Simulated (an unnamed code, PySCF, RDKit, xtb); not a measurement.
# C4H8F2Ge: ranking a sample of isomers, part 2 of 2

A sample of isomers of C4H8F2Ge is drawn. Aim: find which of them has the lowest free energy at 298.15 K, then its properties. The sample is small against all isomers, and the most stable one of this formula need not be in it.

xtb, the unnamed code and PySCF; isolated molecules. The steps go on from the part before.

**11. c542c at CCSD(T)/def2-SVP**

input.yaml reads:

```yaml
crystal:
  periodic: [false, false, false]
  atoms:
    - {symbol: C, position_ang: [-1.557980, 1.573568, -1.345654]}
    - {symbol: C, position_ang: [-0.363929, 1.822059, -0.408653]}
    - {symbol: C, position_ang: [0.324348, 0.550510, -0.014492]}
    - {symbol: C, position_ang: [0.148055, -0.188127, 1.101585]}
    - {symbol: F, position_ang: [1.167732, 0.109752, -0.976750]}
    - {symbol: F, position_ang: [-2.722664, 0.376965, 1.674474]}
    - {symbol: Ge, position_ang: [-1.131324, 0.295822, 2.459265]}
    - {symbol: H, position_ang: [-2.338876, 0.996471, -0.813241]}
    - {symbol: H, position_ang: [-1.997524, 2.533132, -1.682157]}
    - {symbol: H, position_ang: [-1.244473, 1.005614, -2.243926]}
    - {symbol: H, position_ang: [0.388234, 2.473527, -0.902001]}
    - {symbol: H, position_ang: [-0.703365, 2.352582, 0.504706]}
    - {symbol: H, position_ang: [0.702827, -1.136453, 1.185385]}
    - {symbol: H, position_ang: [-0.922687, 1.716109, 3.046668]}
    - {symbol: H, position_ang: [-1.228970, -0.800305, 3.548235]}
basis:
  gaussian:
    orbitals: def2-SVP
correlation:
  method: ccsd_t
  frozen_orbitals: {H: 0, Ge: 9, F: 1, C: 1}
```

Launch:

```bash
$ dft run input.yaml --threads 4 --pin off --max-ram 7830MiB --events-out events.jsonl --progress --plain --runs-dir runs
```

Standard output, shortened:

```text
Warning: RAYON_NUM_THREADS=4 ignored (pool sized by the plan → 4); use --threads N
Functional definition: HF
  name "HF"
[...]
1573 factors; integrals over basis functions are off by at most 1.3e-3 eV
[...]
mean field -66119.53850937 eV, -2429.8482227863 hartree, gradient 2.0e-6 eV, S^2 0.000000; 0 other end points of the search recorded, 0 dependent functions left out
15 core orbitals not correlated: weight in the atoms' cores, before any rotation towards them, 1.000 or more for the frozen orbitals, at most 0.000 for the correlated occupied ones
reference -66119.53850937 eV, -2429.8482227863 hartree; 26, 26 occupied and 115, 115 virtual orbitals, 1573 factors
second order -31.28663433 eV of doubles, -0.00000000 eV of singles
cycle   1  -31.62133950 eV  change   -3.3e-1 eV  update   1.3e-1
[...]
cycle   9  -32.64312131 eV  change   -3.1e-5 eV  update   4.4e-5
perturbative correction -0.93037240 eV, -0.0341905551 hartree
Total energy: -66153.11200308 eV, -2431.0820259232 hartree
```

Wall time 67 s (4 threads of Arm Neoverse V1, shared host); peak memory 1.7 GiB.

For c848c the log finds that unrestricted Hartree-Fock orbitals lie lower, a sign to watch the closed-shell reference there.

**12. The ranking**

Energies in kcal/mol from c710c; G adds the thermal terms to the CCSD(T)/def2-SVP + MP2/def2-TZVPP - MP2/def2-SVP energy. The columns left of the relaxed level are at the tight-binding geometries.

| label | SMILES | spin | GFN2-xTB | HF/STO-3G | r2SCAN-D4/def2-SVP | PBE-D3(BJ)/def2-SVP | HF/def2-SVP | MP2/def2-SVP | CCSD(T)/def2-SVP + MP2/def2-TZVPP - MP2/def2-SVP | G | share at equilibrium | T1 |
| --- | --- | --- | --- | --- | --- | --- | --- | --- | --- | --- | --- | --- |
| c710c | CC/C=[CH]\[GeH]([F])[F] | singlet | 0.0 | 0.0 | 0.0 | 0.0 | 0.0 | 0.0 | 0.0 | 0.0 | 100.0 % | 0.012 |
| c542c | CC/C(F)=[CH]\[GeH2][F] | singlet | 26.4 | 1.9 | 25.6 | 25.0 | 29.3 | 31.1 | 30.6 | 29.7 | < 0.1 % | 0.011 |
| c848c | CC/C=[C](/F)[GeH2][F] | singlet | 28.5 | 7.3 | 34.4 | 32.4 | 38.1 | 39.6 | 38.6 | 37.5 | < 0.1 % | 0.012 |

Lowest found: c710c, `CC/C=[CH]\[GeH]([F])[F]`, a singlet. Bond lengths: C1–C2 1.540 Å, C2–C3 1.504 Å, C3–C4 1.352 Å, C4–Ge7 1.929 Å, F5–Ge7 1.760 Å, F6–Ge7 1.761 Å, C1–H8 1.108 Å, C1–H9 1.108 Å, C1–H10 1.109 Å, C2–H11 1.110 Å, C2–H12 1.111 Å, C3–H13 1.108 Å, C4–H14 1.103 Å, Ge7–H15 1.545 Å. Some angles: C1–C2–C3 111.9°, C2–C3–C4 126.0°, C3–C4–Ge7 122.8°, C4–Ge7–F5 110.9°, C4–Ge7–F6 109.2°, F5–Ge7–F6 102.5°, C1–C2–H11 109.8°, C1–C2–H12 109.6°, C3–C2–H11 109.8°, C3–C2–H12 108.9°.

```xyz
15

C     0.9018    2.4039    0.0697
C    -0.2015    2.0155   -0.9317
C    -1.5586    1.9790   -0.2848
C    -2.1680    0.8834    0.2208
F    -0.7028   -1.2483   -1.3779
F     0.0988   -0.8279    1.2145
Ge   -1.3493   -0.8637    0.2135
H     0.9933    1.6266    0.8539
H     1.8801    2.4956   -0.4429
H     0.6849    3.3730    0.5640
H     0.0280    1.0263   -1.3799
H    -0.2210    2.7471   -1.7674
H    -2.0727    2.9544   -0.1773
H    -3.1514    0.9734    0.7132
H    -2.1936   -2.0737    0.6732
```

**13. Density, orbitals and dipole (PBE0/def2-SVPD)**

input.yaml reads:

```yaml
basis:
  gaussian: {orbitals: def2-SVPD}
crystal:
  periodic: [false, false, false]
  atoms:
    - {symbol: C, position_ang: [0.901816, 2.403852, 0.069713]}
    - {symbol: C, position_ang: [-0.201505, 2.015531, -0.931652]}
    - {symbol: C, position_ang: [-1.558616, 1.978973, -0.284770]}
    - {symbol: C, position_ang: [-2.168044, 0.883426, 0.220787]}
    - {symbol: F, position_ang: [-0.702762, -1.248313, -1.377882]}
    - {symbol: F, position_ang: [0.098843, -0.827866, 1.214456]}
    - {symbol: Ge, position_ang: [-1.349300, -0.863694, 0.213533]}
    - {symbol: H, position_ang: [0.993253, 1.626617, 0.853910]}
    - {symbol: H, position_ang: [1.880068, 2.495607, -0.442942]}
    - {symbol: H, position_ang: [0.684949, 3.373005, 0.563988]}
    - {symbol: H, position_ang: [0.028013, 1.026313, -1.379853]}
    - {symbol: H, position_ang: [-0.220951, 2.747136, -1.767450]}
    - {symbol: H, position_ang: [-2.072737, 2.954351, -0.177268]}
    - {symbol: H, position_ang: [-3.151427, 0.973355, 0.713240]}
    - {symbol: H, position_ang: [-2.193570, -2.073747, 0.673205]}
hamiltonian: {xc: pbe0}
output: {forces: true, orbitals: {seedname: orbitals}}
```

Launch:

```bash
$ dft run input.yaml --threads 4 --pin off --max-ram 7830MiB --events-out events.jsonl --progress --plain --runs-dir runs
```

Standard output, shortened:

```text
Warning: RAYON_NUM_THREADS=4 ignored (pool sized by the plan → 4); use --threads N
Functional definition: PBE0
  name "PBE0"
[...]
2002 factors; their error is unknown
[...]
mean field -66200.89160427 eV, -2432.8378938808 hartree, gradient 2.4e-5 eV, S^2 0.000000; 0 other end points of the search recorded, 0 dependent functions left out
[...]
reference -66200.89164620 eV, -2432.8378954217 hartree; 41, 41 occupied and 187, 187 virtual orbitals, 2002 factors
[...]
Atom 10 at     0.028013     1.026313    -1.379853 Å, force    -0.033932     0.312939     0.139750 eV/Å
Atom 11 at    -0.220951     2.747136    -1.767450 Å, force    -0.007316    -0.211677     0.235256 eV/Å
Atom 12 at    -2.072737     2.954351    -0.177268 Å, force     0.139471    -0.314183    -0.040916 eV/Å
Atom 13 at    -3.151427     0.973355     0.713240 Å, force     0.292699     0.001147    -0.153339 eV/Å
Atom 14 at    -2.193570    -2.073747     0.673205 Å, force     0.193505     0.202030    -0.089616 eV/Å
Dipole moment:    -0.473878     0.425682     0.086628 e Å
```

Run time: 8.7 s. Hardware: 4 threads of Arm Neoverse V1, shared host; peak memory 0.91 GiB.

**14. Electronic excitations (TD-PBE0/def2-SVPD)**

An in-house driver calls PySCF's response routines at TD-PBE0/def2-SVPD; it has no typed input.

Standard output:

```text
coarse grid: 58512 points
cycle   1  E = -2432.7031211207  dE = -2.610e-01  |g| = 8.770e-01  |ddm| = 5.407e+00
cycle   2  E = -2432.4828159053  dE =  2.203e-01  |g| = 1.480e+00  |ddm| = 2.704e+00
cycle   3  E = -2432.8344988372  dE = -3.517e-01  |g| = 1.310e-01  |ddm| = 1.552e+00
cycle   4  E = -2432.8375649560  dE = -3.066e-03  |g| = 4.296e-02  |ddm| = 2.649e-01
cycle   5  E = -2432.8378915741  dE = -3.266e-04  |g| = 1.678e-02  |ddm| = 7.410e-02
cycle   6  E = -2432.8379636181  dE = -7.204e-05  |g| = 3.025e-03  |ddm| = 2.748e-02
cycle   7  E = -2432.8379658293  dE = -2.211e-06  |g| = 6.530e-04  |ddm| = 6.093e-03
final grid: 124056 points
cycle   8  E = -2432.8379643345  dE = -2.392e-07  |g| = 8.582e-04  |ddm| = 1.567e-02
cycle   9  E = -2432.8379641325  dE =  2.020e-07  |g| = 1.234e-03  |ddm| = 3.486e-03
cycle  10  E = -2432.8379645259  dE = -3.933e-07  |g| = 1.573e-04  |ddm| = 1.940e-03
cycle  11  E = -2432.8379645322  dE = -6.382e-09  |g| = 2.364e-05  |ddm| = 2.526e-04
cycle  12  E = -2432.8379645324  dE = -1.169e-10  |g| = 1.353e-05  |ddm| = 5.468e-05
converged SCF energy = -2432.8379645324

Static polarisability (au): isotropic 78.336, principal 64.171 73.140 97.698

Singlet excitations
state   eV       nm        f      main configurations
  1   6.2223    199.3   0.09544   H-1->L 0.65, H->L 0.32
  2   6.3206    196.2   0.20297   H->L 0.64, H-1->L 0.33
  3   7.1056    174.5   0.00490   H-2->L 0.96
  4   7.2478    171.1   0.00718   H->L+1 0.95
  5   7.5381    164.5   0.01307   H-3->L 0.73, H->L+2 0.20
  6   7.5581    164.0   0.00305   H->L+2 0.73, H-3->L 0.19
  7   7.9095    156.8   0.02328   H->L+3 0.90
  8   8.1224    152.6   0.06661   H-1->L+1 0.77, H->L+4 0.13

Triplet excitations (Tamm-Dancoff, eV): 3.9122 5.8048 6.9337
```

The roots found:

| excited state | energy (eV) | strength |
| --- | --- | --- |
| 1 | 6.222 | 0.0954 |
| 2 | 6.321 | 0.2030 |
| 3 | 7.106 | 0.0049 |
| 4 | 7.248 | 0.0072 |
| 5 | 7.538 | 0.0131 |
| 6 | 7.558 | 0.0031 |
| 7 | 7.910 | 0.0233 |
| 8 | 8.122 | 0.0666 |

**15. NMR shieldings (GIAO PBE0/pcSseg-1)**

An in-house driver calls PySCF's response routines at GIAO PBE0/pcSseg-1; it has no typed input.

Standard output:

```text
coarse grid: 58512 points
cycle   1  E = -2432.9153780556  dE = -2.661e-01  |g| = 1.219e+00  |ddm| = 3.508e+00
cycle   2  E = -2432.6481227287  dE =  2.673e-01  |g| = 1.805e+00  |ddm| = 1.707e+00
cycle   3  E = -2433.0821652183  dE = -4.340e-01  |g| = 2.217e-01  |ddm| = 1.145e+00
cycle   4  E = -2433.0890104102  dE = -6.845e-03  |g| = 7.787e-02  |ddm| = 1.742e-01
cycle   5  E = -2433.0899230649  dE = -9.127e-04  |g| = 2.362e-02  |ddm| = 6.125e-02
cycle   6  E = -2433.0900585103  dE = -1.354e-04  |g| = 4.830e-03  |ddm| = 2.051e-02
cycle   7  E = -2433.0900640598  dE = -5.549e-06  |g| = 1.080e-03  |ddm| = 4.920e-03
final grid: 124056 points
cycle   8  E = -2433.0900289593  dE = -4.178e-09  |g| = 1.390e-03  |ddm| = 3.169e-03
cycle   9  E = -2433.0900285134  dE =  4.459e-07  |g| = 1.935e-03  |ddm| = 2.898e-03
cycle  10  E = -2433.0900294573  dE = -9.439e-07  |g| = 2.360e-04  |ddm| = 1.646e-03
cycle  11  E = -2433.0900294704  dE = -1.302e-08  |g| = 3.473e-05  |ddm| = 1.942e-04
cycle  12  E = -2433.0900294706  dE = -2.606e-10  |g| = 1.125e-05  |ddm| = 3.178e-05
converged SCF energy = -2433.0900294706

GIAO shielding tensors (ppm)
atom      isotropic    diamagn.    paramagn.     s11        s22        s33       span
  0 C      165.651     248.346     -82.695    150.888    164.168    181.896     31.009
  1 C      151.048     250.462     -99.414    136.747    150.031    166.368     29.621
  2 C        9.368     256.069    -246.701   -124.642      2.039    150.706    275.348
  3 C       56.313     263.625    -207.312    -47.771     74.212    142.499    190.270
  4 F      338.636     477.519    -138.883    252.591    369.606    393.713    141.122
  5 F      328.480     478.656    -150.175    248.354    362.953    374.134    125.780
  6 Ge    1304.630    2753.744   -1449.115   1241.447   1261.279   1411.163    169.715
  7 H       29.593      31.437      -1.844     23.989     30.280     34.511     10.523
  8 H       29.790      29.382       0.409     25.967     26.530     36.874     10.907
  9 H       30.035      28.792       1.243     26.245     27.756     36.104      9.860
 10 H       28.111      33.053      -4.943     22.994     27.821     33.517     10.523
 11 H       28.917      29.277      -0.359     25.084     26.953     34.715      9.632
 12 H       23.808      28.661      -4.854     21.539     23.444     26.440      4.901
 13 H       25.344      29.074      -3.730     23.411     26.056     26.566      3.155
 14 H       25.182      26.141      -0.959     19.063     19.314     37.170     18.107
```

Isotropic shieldings, averaged over atoms that the bond graph makes equivalent (absolute, not shifts):

| atoms | shielding (ppm) |
| --- | --- |
| C1 | 165.7 |
| C2 | 151.0 |
| C3 | 9.4 |
| C4 | 56.3 |
| F5, F6 | 333.6 |
| Ge7 | 1304.6 |
| H8, H9, H10 | 29.81 |
| H11, H12 | 28.51 |
| H13 | 23.81 |
| H14 | 25.34 |
| H15 | 25.18 |

**16. The cation at the same geometry (PBE0/def2-SVPD)**

input.yaml, as its differences from that of step 13:

```diff
@@ -1,3 +1,4 @@
 basis:
-  gaussian: {orbitals: def2-SVPD}
+  gaussian:
+    orbitals: def2-SVPD
 crystal:
@@ -20,3 +21,7 @@
     - {symbol: H, position_ang: [-2.193570, -2.073747, 0.673205]}
-hamiltonian: {xc: pbe0}
-output: {forces: true, orbitals: {seedname: orbitals}}
+hamiltonian:
+  xc: pbe0
+total_charge: 1
+magnetization:
+  spin_polarized: true
+  initial_magnetization: 1
```

Launch:

```bash
$ dft run input.yaml --threads 4 --pin off --max-ram 7830MiB --events-out events.jsonl --progress --plain --runs-dir runs
```

Standard output, shortened:

```text
Warning: RAYON_NUM_THREADS=4 ignored (pool sized by the plan → 4); use --threads N
[... 2 set-up lines as earlier in the session ...]
[...]
2002 factors; their error is unknown
[...]
mean field -66190.74751225 eV, -2432.4651053750 hartree, gradient 2.1e-5 eV, S^2 0.753296; 4 other end points of the search recorded, 0 dependent functions left out
reference -66190.74755316 eV, -2432.4651068784 hartree; 41, 40 occupied and 187, 188 virtual orbitals, 2002 factors
Total energy: -66190.74755316 eV, -2432.4651068784 hartree
```

Wall time 18 s (4 threads of Arm Neoverse V1, shared host); peak memory 1.1 GiB.

Difference from the parent: 10.14 eV.

**17. The anion at the same geometry (PBE0/def2-SVPD)**

input.yaml, as its differences from that of step 16:

```diff
@@ -1,4 +1 @@
-basis:
-  gaussian:
-    orbitals: def2-SVPD
 crystal:
@@ -21,7 +18,7 @@
     - {symbol: H, position_ang: [-2.193570, -2.073747, 0.673205]}
-hamiltonian:
-  xc: pbe0
-total_charge: 1
-magnetization:
-  spin_polarized: true
-  initial_magnetization: 1
+basis:
+  gaussian: {orbitals: def2-SVPD}
+total_charge: -1
+magnetization: {spin_polarized: true, initial_magnetization: 1}
+hamiltonian: {xc: pbe0}
+scf: {lower_state_search: off}
```

Launch:

```bash
$ dft run input.yaml --threads 4 --pin off --max-ram 7830MiB --events-out events.jsonl --progress --plain --runs-dir runs
```

Standard output, shortened:

```text
Warning: RAYON_NUM_THREADS=4 ignored (pool sized by the plan → 4); use --threads N
[... 2 set-up lines as earlier in the session ...]
[...]
2002 factors; their error is unknown
[...]
mean field -66200.54774149 eV, -2432.8252571568 hartree, gradient 5.4e-6 eV, S^2 0.756558; 0 other end points of the search recorded, 0 dependent functions left out
reference -66200.54778630 eV, -2432.8252588036 hartree; 42, 41 occupied and 186, 187 virtual orbitals, 2002 factors
Total energy: -66200.54778630 eV, -2432.8252588036 hartree
Checks for a lower state left out: stability, starts, cluster_reference, orbital_swaps, neighbouring_geometries, increment
```

It took 9 s on 4 threads of Arm Neoverse V1, shared host; peak memory 1 GiB.

Parent less the species with the added electron: -0.34 eV. The extra electron isn't bound at this geometry, so the number measures the basis, not the molecule.

**18. The triplet at the same geometry (PBE0/def2-SVPD)**

input.yaml reads:

```yaml
crystal:
  periodic: [false, false, false]
  atoms:
    - symbol: C
      position_ang: [0.901816, 2.403852, 0.069713]
    - symbol: C
      position_ang: [-0.201505, 2.015531, -0.931652]
    - symbol: C
      position_ang: [-1.558616, 1.978973, -0.284770]
    - symbol: C
      position_ang: [-2.168044, 0.883426, 0.220787]
    - symbol: F
      position_ang: [-0.702762, -1.248313, -1.377882]
    - symbol: F
      position_ang: [0.098843, -0.827866, 1.214456]
    - symbol: Ge
      position_ang: [-1.349300, -0.863694, 0.213533]
    - symbol: H
      position_ang: [0.993253, 1.626617, 0.853910]
    - symbol: H
      position_ang: [1.880068, 2.495607, -0.442942]
    - symbol: H
      position_ang: [0.684949, 3.373005, 0.563988]
    - symbol: H
      position_ang: [0.028013, 1.026313, -1.379853]
    - symbol: H
      position_ang: [-0.220951, 2.747136, -1.767450]
    - symbol: H
      position_ang: [-2.072737, 2.954351, -0.177268]
    - symbol: H
      position_ang: [-3.151427, 0.973355, 0.713240]
    - symbol: H
      position_ang: [-2.193570, -2.073747, 0.673205]
basis:
  gaussian:
    orbitals: def2-SVPD
magnetization:
  spin_polarized: true
  initial_magnetization: 2
hamiltonian:
  xc: {name: PBE0}
```

Launch:

```bash
$ dft run input.yaml --threads 4 --pin off --max-ram 7830MiB --events-out events.jsonl --progress --plain --runs-dir runs
```

Standard output, shortened:

```text
Warning: RAYON_NUM_THREADS=4 ignored (pool sized by the plan → 4); use --threads N
[... 2 set-up lines as earlier in the session ...]
[...]
2002 factors; their error is unknown
[...]
mean field -66197.03272136 eV, -2432.6960825496 hartree, gradient 5.8e-5 eV, S^2 2.007957; 0 other end points of the search recorded, 0 dependent functions left out
reference -66197.03276444 eV, -2432.6960841327 hartree; 42, 40 occupied and 186, 188 virtual orbitals, 2002 factors
Total energy: -66197.03276444 eV, -2432.6960841327 hartree
```

Wall time 12 s (4 threads of Arm Neoverse V1, shared host); peak memory 1.1 GiB.

It lies 3.86 eV above the singlet.

**19. What came out**

This closing draws on all 2 parts.

| quantity | value |
| --- | --- |
| lowest structure found | CC/C=[CH]\[GeH]([F])[F], singlet |
| next finalist | CC/C(F)=[CH]\[GeH2][F], singlet, 29.7 kcal/mol higher in G |
| share at equilibrium, among the finalists | 100.0 % |
| funnel | 31 starts, 30 minima at GFN2-xTB, 8 screening runs, 3 relaxed, 3 ranked |
| dipole moment (PBE0/def2-SVPD) | 3.09 D |
| HOMO energy (PBE0/def2-SVPD) | -8.20 eV |
| LUMO energy (PBE0/def2-SVPD) | -1.33 eV |
| HOMO–LUMO gap (PBE0/def2-SVPD) | 6.87 eV |
| lowest excitation (TD-PBE0/def2-SVPD) | 6.22 eV (f = 0.095) |
| strongest of the states computed, same level | 6.32 eV (f = 0.203) |
| lowest triplet excitation, same level, Tamm-Dancoff | 3.91 eV |
| vertical ionisation energy | 10.14 eV |
| vertical electron affinity | -0.34 eV (unbound: the value depends on the basis) |
| vertical triplet less singlet | +3.86 eV |

The search ends on `CC/C=[CH]\[GeH]([F])[F]`. The margin of 29.7 kcal/mol over the next finalist is beyond the usual error of the last level; it says nothing of structures that weren't ranked. GFN2-xTB, HF/STO-3G, r2SCAN-D4/def2-SVP, PBE-D3(BJ)/def2-SVP, HF/def2-SVP and MP2/def2-SVP already put its bonding pattern lowest among the structures in one piece. 2 minima inside the window were never screened. The search is not exhaustive (a finite list of starts, one conformer a finalist), so a lower isomer can't be ruled out. Patterns outside the rules of the enumeration were met only by chance.
